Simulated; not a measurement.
# BeAgF4: one candidate of a structure search, part 4 of 4

Where does this trial cell of BeAgF4 go when cell and atoms are let free?

DFT PBE, scalar-relativistic, plane waves, PAW.

### 5 Changing settings: dispersion d3bj, dr2_threshold 1.0e-05

Input file input.yaml:

```yaml
crystal:
  lattice:
    - [3.228355126, 0.0, 0.0]
    - [0.0, 3.228355126, 0.0]
    - [0.0, 0.0, 6.5530621073]
  atoms:
    - { symbol: Be, position: [0.0, 0.0, 0.0] }
    - { symbol: Ag, position: [0.5, 0.5, 0.5] }
    - { symbol: F, position: [0.0, 0.0, 0.6854533758] }
    - { symbol: F, position: [0.5, 0.0, 0.0] }
    - { symbol: F, position: [0.0, 0.5, 0.0] }
    - { symbol: F, position: [0.0, 0.0, 0.3145466242] }
basis:
  ecutwfc: 420
kpoints:
  mp_grid: { grid: [12, 12, 6] }
hamiltonian:
  xc: pbe
  dispersion: d3bj
scf:
  occupations: { method: gaussian, width: 0.1 }
  convergence: { dr2_threshold: 1.0e-05 }
output:
  forces: true
  eigenvalues: true
  stress: true
```

The run is started by

```console
$ dft run input.yaml --threads 1 --pin off --max-ram 2048MiB --backend cpu --events-out ev --progress --plain --runs-dir out
```

What it wrote, cut to the lines that bear on the results:

```text
Warning: scf.convergence.dr2_threshold = 1e-5 eV is looser than this run's default, which is 1e-7 eV or tighter. The error in the forces grows as the threshold's square root, so leave the key out unless less accurate forces are enough
Warning: output.stress: scf.convergence.dr2_threshold = 1e-5 eV is looser than the 6e-10 eV advised for a printed stress (1e-10 eV for each atom of the cell: 6). What an SCF threshold leaves in a stress goes as its square root, and in the free energy as the threshold itself, and one [...]
Warning: RAYON_NUM_THREADS=1 ignored (pool sized by the plan → 1); use --threads N
[...]
Pseudopotentials: kind: paw
[...]
Free energy (F): -10917.044754 eV
[...]
E sigma→0 (E₀):  -10917.025280 eV
Entropy (-TS):   -0.038948 eV (-6.491 meV/atom)
Fermi energy:    3.950119 eV
[...]
--- Forces (eV/Å), atoms counted from 1 ---
  atom   1  Be    -0.00000000    -0.00000000     0.00000000
  atom   2  Ag     0.00000000    -0.00000000     0.00000000
  atom   3  F      0.00000000     0.00000000     0.01256485
  atom   4  F     -0.00000000     0.00000000     0.00000000
  atom   5  F      0.00000000     0.00000000     0.00000000
  atom   6  F      0.00000000     0.00000000    -0.01256485
[...]
--- Stress (GPa, compression-positive) ---
       -1.936370       0.000000       0.000000
        0.000000      -1.936370       0.000000
        0.000000       0.000000      -2.067664
  P = ⅓ Tr σ = -1.9801 GPa (-19.801 kbar)
--- Band table (eV; the first three rows and the last of 112) ---
[...]
```

Run time: 9.5 s. Hardware: 1 thread of Arm Neoverse V2, shared host; peak memory 0.43 GiB.

```
    run     ending                                     energy change  pressure (GPa)  gap (eV)  force (eV/Å)  cycles   time
 step 4  converged                                                 0             0.0      0.00          0.01       -   70 s
variant  converged  -134.4 meV/atom (offset of the dispersion model)            -2.0      0.00          0.01       7  9.5 s
```

Changing the dispersion term and convergence setting moves the energy by -134.4 meV/atom, and the pressure goes from 0.0 to -2.0 GPa. The dispersion term adds attraction between atoms and pulls the pressure down.

### 6 Outcome

The summary covers parts 1 to 4. Changes of volume or cell count from the first structure of part 1.

```
                                                              quantity                                                                      value
                                symmetry at the end (tolerance 0.05 Å)                                               space group P4/mmm (No. 123)
                                                     conventional cell  a = 3.228 Å, b = 3.228 Å, c = 6.553 Å, α = 90.00°, β = 90.00°, γ = 90.00°
                                                                volume                                                              11.38 Å³/atom
energy over the elements (uncorrected; H, N, O, F and Cl as molecules)                                                              -1.75 eV/atom
                                                       gap on the mesh                                                               none (metal)
```

What this shows: The space group P4/mmm (No. 123) is kept, and the volume per atom grows by 12.7 % from the first guess. It lies below the elements, which doesn't yet make it stable: competing phases were not computed in this session. No finished test with a distortion of lower symmetry is shown, so the end may be a saddle point. The final runs have no spin polarisation, so no magnetic state was tried and one may lie lower.
